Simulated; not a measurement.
# Cd2SeS: from a guess to a relaxed structure

Where does this trial cell of Cd2SeS go when cell and atoms are let free?

Program: an electronic-structure code. Level of theory: DFT PBE, scalar-relativistic, plane waves, PAW. These are calculated values, not measurements.

## 1. The structure to begin with

Symmetry: P-4m2, No. 115, tetragonal system. Conventional cell: a = 4.133 Å, b = 4.133 Å, c = 5.845 Å, α = 90.00°, β = 90.00°, γ = 90.00°. Cd (site symmetry 2mm) is surrounded by 2 Se at 2.53 Å and 2 S at 2.53 Å. Se (site symmetry -4m2) has 4 Cd at 2.53 Å as nearest neighbours. S (site symmetry -4m2) is surrounded by 4 Cd at 2.53 Å.

Coordinates:

```
CELL_PARAMETERS angstrom
4.13329 0.00000 0.00000
0.00000 4.13329 0.00000
0.00000 0.00000 5.84535
ATOMIC_POSITIONS crystal
Cd 0.00000 0.50000 0.25000
Cd 0.50000 0.00000 0.75000
Se 0.50000 0.50000 0.00000
S 0.00000 0.00000 0.50000
```

The start is an ordering of an alloy on its end members' structure types: elements ordered on the sites of the CdS type, S/Se on S (P-4m2, No. 115).

## 2. Probe: one point on a coarse mesh

Contents of input.yaml:

```yaml
crystal:
  lattice:
    - [4.13328643, 0.0, 0.0]
    - [0.0, 4.13328643, 0.0]
    - [0.0, 0.0, 5.84534973]
  atoms:
    - { symbol: Cd, position: [0.0, 0.5, 0.25] }
    - { symbol: Cd, position: [0.5, 0.0, 0.75] }
    - { symbol: Se, position: [0.5, 0.5, 0.0] }
    - { symbol: S, position: [0.0, 0.0, 0.5] }
basis:
  ecutwfc: 420
kpoints:
  mp_grid: { grid: [4, 4, 4] }
hamiltonian:
  xc: pbe
scf:
  occupations: { method: gaussian, width: 0.1 }
  lower_state_search: "off"
output:
  forces: true
  stress: true
  eigenvalues: true
```

On the command line:

```sh
$ dft run input.yaml --threads 1 --pin off --max-ram 2560MiB --backend cpu --events-out ev --progress --plain --runs-dir out
```

What it wrote, cut to the lines that bear on the results:

```text
Warning: RAYON_NUM_THREADS=1 ignored (pool sized by the plan → 1); use --threads N
[...]
Pseudopotentials: kind: paw
Pseudopotential: Cd, paw, valence charge 20, recommended cutoff 420 eV (normal), Cd.paw
Pseudopotential: Se, paw, valence charge 16, recommended cutoff 420 eV (normal), Se.paw
Pseudopotential: S, paw, valence charge 6, recommended cutoff 420 eV (normal), S.paw
Functional definition: PBE
[...]
Crystal: 4 atoms, lattice volume = 99.862 Å³
Basis set: ecut = 420 eV, 1923 PW (Γ), exchange–correlation on 60×60×80 points (8 copies of the dense FFT grid, shifted against one another)
Bands: 38, of which v1, the nominal top of the filled ones, is band 31 counted from 1 (30 counted from 0)
Symmetry: 8 space group operations
Space group: P-4m2 (ITA 115), of the structure as read, at distance tolerance 4.6e-5 Å
k-points: 18 of 64 (time reversal used)
[...]
SCF iter   1: F=—  HF=-22882.291970 eV  |F-HF|=—  |Δ(HF+E_count)|=         —  Δρ=6.65e-4  dr2=3.75e-4  ethr=1.77e-3  ⟨swp⟩=7.0  Hψ=2605  notcnv=0
[...]
SCF iter   6: F=-22882.293855 eV  HF=-22882.293854 eV  |F-HF|=5.59e-8  |Δ(HF+E_count)|=   4.40e-7  Δρ=9.24e-6  dr2=9.03e-8  ethr=1.61e-10  ⟨swp⟩=4.9  Hψ=2898  notcnv=0
[...]
SCF converged after 6 iterations
Free energy (F): -22882.293855 eV
[...]
E sigma→0 (E₀):  -22882.293855 eV
Fermi energy:    8.580844 eV
[...]
--- Forces (eV/Å), atoms counted from 1 ---
  atom   1  Cd    -0.00000000     0.00000000     0.75263630
  atom   2  Cd    -0.00000000     0.00000000    -0.75263630
  atom   3  Se     0.00000000    -0.00000000    -0.00000000
  atom   4  S      0.00000000    -0.00000000    -0.00000000
[...]
--- Stress (GPa, compression-positive) ---
        7.226834       0.000000       0.000000
        0.000000       7.226834      -0.000000
        0.000000      -0.000000       6.943668
  P = ⅓ Tr σ = 7.1324 GPa (71.324 kbar)
--- Band table (eV; the first three rows and the last of 18) ---
[...]
```

It took 2.6 s on 1 thread of Intel Xeon 6975P-C (Granite Rapids), shared host; peak memory 0.38 GiB.

Read-out: pressure 7.1 GPa, largest force 0.75 eV/Å, gap on this mesh 0.98 eV. A cheap, loose relaxation comes first.

## 3. Coarse relaxation

input.yaml: that of step 2 with these lines changed.

```diff
@@ -23 +23,6 @@
   eigenvalues: true
+relax:
+  adjacent_minimum: "off"
+  f_tol: 0.04
+  max_steps: 70
+  cell: { stress_tol: 0.4 }
```

On the command line:

```sh
$ dft run input.yaml --threads 1 --pin off --max-ram 2560MiB --backend cpu --events-out ev --progress --plain --runs-dir out
```

What it wrote:

```text
Warning: RAYON_NUM_THREADS=1 ignored (pool sized by the plan → 1); use --threads N
Engine: dft, x86_64-unknown-linux-gnu
Pseudopotentials: kind: paw
Pseudopotential: Cd, paw, valence charge 20, recommended cutoff 420 eV (normal), Cd.paw
Pseudopotential: Se, paw, valence charge 16, recommended cutoff 420 eV (normal), Se.paw
Pseudopotential: S, paw, valence charge 6, recommended cutoff 420 eV (normal), S.paw
Functional definition: PBE
  parameter kappa = 0.804
  parameter beta = 0.06672455060314922
  exchange = pbe_x(kappa = kappa, mu = beta*pi^2/3)
  correlation = pbe_c(beta = beta)
Crystal: 4 atoms, lattice volume = 99.862 Å³
Basis set: ecut = 420 eV, 1923 PW (Γ), exchange–correlation on 60×60×80 points (8 copies of the dense FFT grid, shifted against one another)
Bands: 38, of which v1, the nominal top of the filled ones, is band 31 counted from 1 (30 counted from 0)
Symmetry: 8 space group operations
Space group: P-4m2 (ITA 115), of the structure as read, at distance tolerance 4.6e-5 Å
k-points: 18 of 64 (time reversal used)
Non-local potential: Cd, projectors of the file, l = 0: 3, l = 1: 2, l = 2: 2, l = 3: 1
Non-local potential: Se, projectors of the file, l = 0: 2, l = 1: 2, l = 2: 3, l = 3: 1
Non-local potential: S, projectors of the file, l = 0: 2, l = 1: 2, l = 2: 2
PAW form: soft (Blöchl's): semilocal exchange-correlation on the pseudo side does not see the compensation charge
PAW one-centre angular grid: Cd, 590 points (default); XC on 64 Gauss nodes
PAW one-centre angular grid: Se, 590 points (default); XC on 64 Gauss nodes
PAW one-centre angular grid: S, 110 points (default); XC on 64 Gauss nodes
Initial density: superposition of atomic densities (neutral atoms: chi_scale 0, normalization atom), corrected by the library's trained network
Initial wavefunctions: pseudopotential atomic-orbital guess
Functional: x = pbe(κ = 0.804, μ = 0.2195149727645171), c = pbe(β = 0.06672455060314922)
SCF iter   1: F=—  HF=-22882.291970 eV  |F-HF|=—  |Δ(HF+E_count)|=         —  Δρ=6.65e-4  dr2=3.75e-4  ethr=1.77e-3  ⟨swp⟩=7.0  Hψ=2605  notcnv=0
preconditioner: auto → Resta (q_TF=auto, 2.520 Å⁻¹)  ε∞=4.3  [insulator: Δε(μ)=0.982 eV  Ē_g=12.202 eV  σ=0.100 eV  W_gap=1.00  n_scr=28 (ndim 8)  ℏωp=22.3 eV  f_vac=0.153  D(μ)=0.00/eV (n_scr^D=0)  ε∞_Penn≈4.3]
SCF iter   2: F=—  HF=-22882.293688 eV  |F-HF|=—  |Δ(HF+E_count)|=   1.72e-3  Δρ=3.17e-4  dr2=1.15e-4  ethr=6.06e-7  ⟨swp⟩=2.8  Hψ=1410  notcnv=0
SCF iter   3: F=—  HF=-22882.293723 eV  |F-HF|=—  |Δ(HF+E_count)|=   3.59e-5  Δρ=1.49e-4  dr2=2.55e-5  ethr=1.86e-7  ⟨swp⟩=2.3  Hψ=939  notcnv=0
SCF iter   4: F=—  HF=-22882.293852 eV  |F-HF|=—  |Δ(HF+E_count)|=   1.29e-4  Δρ=4.15e-5  dr2=2.12e-6  ethr=4.11e-8  ⟨swp⟩=2.0  Hψ=1056  notcnv=0
SCF iter   5: F=—  HF=-22882.293854 eV  |F-HF|=—  |Δ(HF+E_count)|=   1.58e-6  Δρ=2.21e-5  dr2=5.86e-7  ethr=3.42e-9  ⟨swp⟩=2.0  Hψ=1058  notcnv=0
SCF iter   6: F=-22882.293855 eV  HF=-22882.293854 eV  |F-HF|=5.52e-8  |Δ(HF+E_count)|=   4.33e-7  Δρ=9.20e-6  dr2=8.97e-8  ethr=1.61e-10  ⟨swp⟩=6.4  Hψ=3175  notcnv=0
SCF 1 converged in 6 iterations: F = -22882.293855 eV  dr2 = 8.97e-8
relax step   1: F+E_penalty+E_count = -22882.29385452 eV  Δ(F+E_penalty+E_count) = +0.000e0 eV  max|allowed force component| = 7.526e-1 eV/Å  Δτ_max = 0.0000 Å  P = +7.132 GPa  Ω = 99.862 Å³  (6 SCF iters, dr2 threshold 1.00e-7 eV, accepted)
Crystal: 4 atoms, lattice volume = 112.614 Å³
Basis set: ecut = 420 eV, 2173 PW (Γ), exchange–correlation on 60×60×80 points (8 copies of the dense FFT grid, shifted against one another)
Initial density: handed on by an earlier stage of this run
Initial wavefunctions: those handed on with the density
iter 1 solved again at ethr=1.15e-4 eV; its pass at ethr=3.10e-3 eV (dr2=7.16e-2 eV) is discarded
SCF iter   1: F=—  HF=-22882.584986 eV  |F-HF|=—  |Δ(HF+E_count)|=         —  Δρ=7.69e-3  dr2=7.15e-2  ethr=1.15e-4  ⟨swp⟩=1.5  Hψ=3983  notcnv=0
preconditioner: auto → Resta (q_TF=auto, 2.470 Å⁻¹)  ε∞=4.2  [insulator: Δε(μ)=0.717 eV  Ē_g=11.667 eV  σ=0.100 eV  W_gap=1.00  n_scr=28 (ndim 8)  ℏωp=21.0 eV  f_vac=0.199  D(μ)=0.00/eV (n_scr^D=0)  ε∞_Penn≈4.2]
SCF iter   2: F=—  HF=-22882.566937 eV  |F-HF|=—  |Δ(HF+E_count)|=   1.80e-2  Δρ=3.77e-3  dr2=1.35e-2  ethr=1.15e-4  ⟨swp⟩=2.1  Hψ=867  notcnv=0
SCF iter   3: F=—  HF=-22882.565388 eV  |F-HF|=—  |Δ(HF+E_count)|=   1.55e-3  Δρ=1.08e-3  dr2=2.14e-3  ethr=2.18e-5  ⟨swp⟩=2.1  Hψ=978  notcnv=0
SCF iter   4: F=—  HF=-22882.565885 eV  |F-HF|=—  |Δ(HF+E_count)|=   4.97e-4  Δρ=3.41e-4  dr2=2.52e-4  ethr=3.46e-6  ⟨swp⟩=2.1  Hψ=1171  notcnv=0
SCF iter   5: F=—  HF=-22882.566090 eV  |F-HF|=—  |Δ(HF+E_count)|=   2.05e-4  Δρ=1.55e-4  dr2=2.84e-5  ethr=4.07e-7  ⟨swp⟩=2.0  Hψ=1151  notcnv=0
SCF iter   6: F=—  HF=-22882.566129 eV  |F-HF|=—  |Δ(HF+E_count)|=   3.84e-5  Δρ=6.49e-5  dr2=6.46e-6  ethr=4.58e-8  ⟨swp⟩=2.0  Hψ=1144  notcnv=0
SCF iter   7: F=—  HF=-22882.566143 eV  |F-HF|=—  |Δ(HF+E_count)|=   1.37e-5  Δρ=2.01e-5  dr2=5.90e-7  ethr=1.04e-8  ⟨swp⟩=2.0  Hψ=1114  notcnv=0
SCF iter   8: F=-22882.566144 eV  HF=-22882.566144 eV  |F-HF|=6.11e-8  |Δ(HF+E_count)|=   1.61e-6  Δρ=1.03e-5  dr2=1.12e-7  ethr=6.45e-10  ⟨swp⟩=7.2  Hψ=3088  notcnv=0
SCF 2 converged in 8 iterations: F = -22882.566144 eV  dr2 = 1.12e-7
relax step   2: F+E_penalty+E_count = -22882.56614418 eV  Δ(F+E_penalty+E_count) = -2.723e-1 eV  max|allowed force component| = 1.683e-1 eV/Å  Δτ_max = 0.0915 Å  P = -0.513 GPa  Ω = 112.614 Å³  energy of the carried Pulay correction = -2.721e-3 eV  (8 SCF iters, dr2 threshold 4.00e-7 eV, accepted)
Crystal: 4 atoms, lattice volume = 111.747 Å³
Basis set: ecut = 420 eV, 2165 PW (Γ), exchange–correlation on 60×60×80 points (8 copies of the dense FFT grid, shifted against one another)
iter 1 solved again at ethr=2.80e-6 eV; its pass at ethr=3.10e-3 eV (dr2=1.74e-3 eV) is discarded
SCF iter   1: F=—  HF=-22882.572295 eV  |F-HF|=—  |Δ(HF+E_count)|=         —  Δρ=1.46e-3  dr2=1.75e-3  ethr=2.80e-6  ⟨swp⟩=2.0  Hψ=3213  notcnv=0
preconditioner: auto → Resta (q_TF=auto, 2.473 Å⁻¹)  ε∞=4.2  [insulator: Δε(μ)=0.695 eV  Ē_g=11.706 eV  σ=0.100 eV  W_gap=1.00  n_scr=28 (ndim 8)  ℏωp=21.1 eV  f_vac=0.183  D(μ)=0.00/eV (n_scr^D=0)  ε∞_Penn≈4.2]
SCF iter   2: F=—  HF=-22882.571806 eV  |F-HF|=—  |Δ(HF+E_count)|=   4.89e-4  Δρ=6.99e-4  dr2=3.40e-4  ethr=2.80e-6  ⟨swp⟩=2.4  Hψ=946  notcnv=0
SCF iter   3: F=—  HF=-22882.571813 eV  |F-HF|=—  |Δ(HF+E_count)|=   7.72e-6  Δρ=1.66e-4  dr2=4.86e-5  ethr=5.48e-7  ⟨swp⟩=2.4  Hψ=1121  notcnv=0
SCF iter   4: F=—  HF=-22882.571815 eV  |F-HF|=—  |Δ(HF+E_count)|=   1.45e-6  Δρ=5.98e-5  dr2=8.44e-6  ethr=7.84e-8  ⟨swp⟩=2.0  Hψ=1098  notcnv=0
SCF iter   5: F=—  HF=-22882.571813 eV  |F-HF|=—  |Δ(HF+E_count)|=   1.80e-6  Δρ=2.78e-5  dr2=9.11e-7  ethr=1.36e-8  ⟨swp⟩=2.0  Hψ=1128  notcnv=0
SCF iter   6: F=-22882.571814 eV  HF=-22882.571814 eV  |F-HF|=2.06e-7  |Δ(HF+E_count)|=   1.14e-6  Δρ=9.28e-6  dr2=1.30e-7  ethr=6.45e-10  ⟨swp⟩=6.1  Hψ=2937  notcnv=0
SCF 3 converged in 6 iterations: F = -22882.571814 eV  dr2 = 1.30e-7
relax step   3: F+E_penalty+E_count = -22882.57181435 eV  Δ(F+E_penalty+E_count) = -5.670e-3 eV  max|allowed force component| = 1.465e-2 eV/Å  Δτ_max = 0.0193 Å  P = -0.138 GPa  Ω = 111.747 Å³  energy of the carried Pulay correction = -2.552e-3 eV  (6 SCF iters, dr2 threshold 4.00e-7 eV, accepted)
Basis set: ecut = 420 eV, 2165 PW (Γ), exchange–correlation on 60×60×90 points (8 copies of the dense FFT grid, shifted against one another)
Initial wavefunctions: pseudopotential atomic-orbital guess (no wavefunctions were taken with the density)
iter 1 solved again at ethr=1.63e-7 eV; its pass at ethr=3.10e-3 eV (dr2=1.01e-4 eV) is discarded
SCF iter   1: F=—  HF=-22882.561449 eV  |F-HF|=—  |Δ(HF+E_count)|=         —  Δρ=6.56e-4  dr2=2.05e-5  ethr=1.63e-7  ⟨swp⟩=3.0  Hψ=4315  notcnv=0
preconditioner: auto → Resta (q_TF=auto, 2.473 Å⁻¹)  ε∞=4.2  [insulator: Δε(μ)=0.704 eV  Ē_g=11.706 eV  σ=0.100 eV  W_gap=1.00  n_scr=28 (ndim 8)  ℏωp=21.1 eV  f_vac=0.185  D(μ)=0.00/eV (n_scr^D=0)  ε∞_Penn≈4.2]
SCF iter   2: F=—  HF=-22882.570609 eV  |F-HF|=—  |Δ(HF+E_count)|=   9.16e-3  Δρ=3.29e-4  dr2=4.43e-6  ethr=3.30e-8  ⟨swp⟩=2.0  Hψ=1008  notcnv=0
SCF iter   3: F=—  HF=-22882.573771 eV  |F-HF|=—  |Δ(HF+E_count)|=   3.16e-3  Δρ=6.12e-5  dr2=2.12e-7  ethr=7.15e-9  ⟨swp⟩=2.0  Hψ=1002  notcnv=0
SCF iter   4: F=—  HF=-22882.573877 eV  |F-HF|=—  |Δ(HF+E_count)|=   1.06e-4  Δρ=5.20e-6  dr2=1.65e-8  ethr=3.42e-10  ⟨swp⟩=2.1  Hψ=1095  notcnv=0
SCF iter   5: F=—  HF=-22882.573877 eV  |F-HF|=—  |Δ(HF+E_count)|=   4.05e-7  Δρ=1.37e-6  dr2=4.61e-9  ethr=4.13e-12  ⟨swp⟩=4.7  Hψ=2462  notcnv=0
SCF iter   6: F=-22882.573877 eV  HF=-22882.573877 eV  |F-HF|=1.52e-9  |Δ(HF+E_count)|=   4.25e-9  Δρ=7.29e-7  dr2=1.21e-9  ethr=4.13e-12  ⟨swp⟩=4.4  Hψ=2325  notcnv=0
SCF 4 converged in 6 iterations: F = -22882.573877 eV  dr2 = 1.21e-9
relax step   4: F+E_penalty+E_count = -22882.57387733 eV  Δ(F+E_penalty+E_count) = -2.063e-3 eV  max|allowed force component| = 1.459e-2 eV/Å  Δτ_max = 0.0000 Å  P = -0.152 GPa  Ω = 111.747 Å³  stress off target by 1.62e-1 GPa  SCF on the basis re-selected at this cell (its energy is not comparable with the rows above)  (6 SCF iters)
basis re-selected at this cell: Δ(F+E_penalty+E_count) = -2.063e-3 eV, ΔP = -0.014 GPa vs the last step (what re-selecting the basis moved, of the pressure what is left beyond the Pulay correction that the steps carried, after the strain that the cell walked since its last selection, with what the two solves' SCF thresholds leave and, on support functions, any second-order correction that the steps lacked; it is no measure of the basis error at this ecutwfc). The dense FFT grid was sized anew with the basis: this SCF ran on 30×30×45 points, the steps before it on 30×30×40, so part of this shift can come from that change (see relax.cell in the input reference). This SCF's stress stands 1.62e-1 GPa from its target on what of the cell is left free (relax.cell.stress_tol is 4.00e-1 GPa) and its largest allowed force component is 1.46e-2 eV/Å (relax.f_tol is 4.00e-2 eV/Å): within both
SCF converged after 6 iterations
Free energy (F): -22882.573877 eV
Harris-Foulkes:  -22882.573877 eV  (|F-HF|=1.52e-9)
Internal energy: -22882.573877 eV  (E = F + TS)
E sigma→0 (E₀):  -22882.573877 eV
Entropy (-TS):   -0.000000 eV (-0.000 meV/atom)
Fermi energy:    6.850204 eV
--- Per-component energies (eV) ---
  E_band       = -1435.544835
  E_kinetic    = 1233.522567
  E_local      = -10716.519517  (includes V_loc(G=0)·N_el)
  E_nonlocal   = -499.982029
  E_hartree    = 5021.086522
  E_xc         = -553.828497
  E_vxc        = -627.516796  (∫ρ·V_xc dr)
  E_paw        = -10678.809706  (= ΣΔE_a)
  E_vpaw       = -867.222976  (= ΣTr[D̂ρ^β])
  E_aug_tail   = -0.000584  (compensation charges beyond the density's cutoff)
  E_ewald      = -6688.042634
  E_smearing   = -0.000000  (= −TS)
  E_closure    = -0.000000  (closes the sum)
  Σ components = -22882.573877   (vs F -22882.573877, Δ=0.00e0)
--- Forces (eV/Å), atoms counted from 1 ---
  atom   1  Cd     0.00000000     0.00000000    -0.01458682
  atom   2  Cd     0.00000000     0.00000000     0.01458682
  atom   3  Se    -0.00000000    -0.00000000    -0.00000000
  atom   4  S     -0.00000000    -0.00000000    -0.00000000
  max |Σ_I F_I| component: 1.39e-17 eV/Å
--- Stress (GPa, compression-positive) ---
       -0.146755       0.000000       0.000000
        0.000000      -0.146755      -0.000000
        0.000000      -0.000000      -0.161951
  P = ⅓ Tr σ = -0.1518 GPa (-1.518 kbar)
--- Band table (eV; the first three rows and the last of 18) ---
  k-point 0: bands = ["-94.9229", "-94.9229", "-56.0029", "-56.0029", "-55.9953", "-55.9950", "-55.9809", "-55.9809", "-39.9085", "-39.9071", "-39.9071", "-39.8937", "-39.8908", "-5.7033", "-5.2358", "-1.2014", "-1.2014", "-1.1956", "-1.0188", "-0.9417", "-0.9417", "-0.8416", "-0.8411", "-0.7767", "-0.4730", "2.7174", "4.7302", "4.7302", "6.4653", "6.4945", "6.4945", "7.1957", "9.8959", "10.3909", "12.6979", "12.6979", "12.7054", "15.4192"]
  k-point 1: bands = ["-94.9229", "-94.9229", "-56.0029", "-56.0029", "-55.9953", "-55.9950", "-55.9809", "-55.9809", "-39.9085", "-39.9071", "-39.9071", "-39.8937", "-39.8908", "-5.6355", "-5.3015", "-1.1691", "-1.1691", "-1.1540", "-1.0079", "-0.9833", "-0.9833", "-0.8532", "-0.8334", "-0.7850", "-0.6366", "3.1433", "4.9271", "4.9271", "5.3554", "6.2140", "6.2140", "8.4250", "10.0892", "10.4484", "12.0222", "13.1250", "13.1250", "14.7889"]
  k-point 2: bands = ["-94.9229", "-94.9229", "-56.0029", "-56.0029", "-55.9952", "-55.9951", "-55.9809", "-55.9809", "-39.9085", "-39.9071", "-39.9071", "-39.8937", "-39.8908", "-5.4972", "-5.4378", "-1.1032", "-1.1032", "-1.0585", "-1.0585", "-1.0548", "-1.0237", "-0.8716", "-0.8199", "-0.8102", "-0.7986", "4.1012", "4.1545", "5.2708", "5.2708", "5.7922", "5.7922", "9.7258", "9.7745", "10.9257", "11.0578", "14.1274", "14.1274", "14.2822"]
  k-point 17: bands = ["-94.9229", "-94.9229", "-56.0031", "-56.0031", "-55.9951", "-55.9951", "-55.9811", "-55.9810", "-39.9085", "-39.9071", "-39.9071", "-39.8936", "-39.8908", "-5.2635", "-5.2151", "-1.0416", "-1.0215", "-1.0215", "-0.9767", "-0.8705", "-0.8705", "-0.8322", "-0.8322", "-0.3871", "-0.3470", "2.7575", "2.7575", "4.3711", "4.4651", "4.4651", "4.5316", "11.4298", "11.4298", "11.7672", "11.8413", "13.1737", "13.3207", "14.3354"]
--- Relaxed structure (3 steps of the walk, 3 accepted, 1 SCFs on fresh bases) ---
  F+E_penalty+E_count = -22882.57387733 eV   max|allowed force component| = 1.459e-2 eV/Å   (the final SCF, on the basis selected at the relaxed cell)
  cell:  # Å, volume = 111.7475 Å³
    - [4.301787801114821, 2.4879223515903036e-33, 1.0236869486483667e-17]
    - [4.203730869928444e-33, 4.301787801114821, -8.32167131393998e-33]
    - [1.4477119672749723e-17, -1.1768620440874649e-32, 6.038647297249035]
  atoms:
    - { symbol: Cd, position: [-4.84689925139372e-19, 0.5, 0.26234806070602257] }
    - { symbol: Cd, position: [0.5, 2.6035295996323386e-33, 0.7376519392939773] }
    - { symbol: Se, position: [0.5, 0.5, 1.0592614694129797e-33] }
    - { symbol: S, position: [2.5037089277034066e-33, -3.220921406256562e-33, 0.5] }
```

It took 12 s on 1 thread of Intel Xeon 6975P-C (Granite Rapids), shared host; peak memory 0.4 GiB.

The steps of the relaxation:

```
step  energy from step 1 (eV/cell)  largest force component (eV/Å)  pressure (GPa)  volume (Å³)
   1                        0.0000                          0.7526            7.13        99.86
   2                       -0.2723                          0.1683           -0.51       112.61
   3                       -0.2780                          0.0146           -0.14       111.75
   4                       -0.2800                          0.0146           -0.15       111.75
```

Step 1 is the start. Step 4 repeats the geometry before it on a plane-wave basis chosen anew for that cell, so its energy need not be comparable with the rows above.

|  | before | after | change |
| --- | --- | --- | --- |
| a (Å) | 4.133 | 4.302 | +4.1 % |
| b (Å) | 4.133 | 4.302 | +4.1 % |
| c (Å) | 5.845 | 6.039 | +3.3 % |
| volume (Å³/atom) | 24.97 | 27.94 | +11.9 % |
| shortest distance (Å) | 2.531 | 2.586 | +2.2 % |
| space group (0.01 Å) | P-4m2 | P-4m2 | same |

The run keeps the 8 symmetry operations of the start, so it could not have lowered the symmetry.

(Part 1 of 2 ends here.)
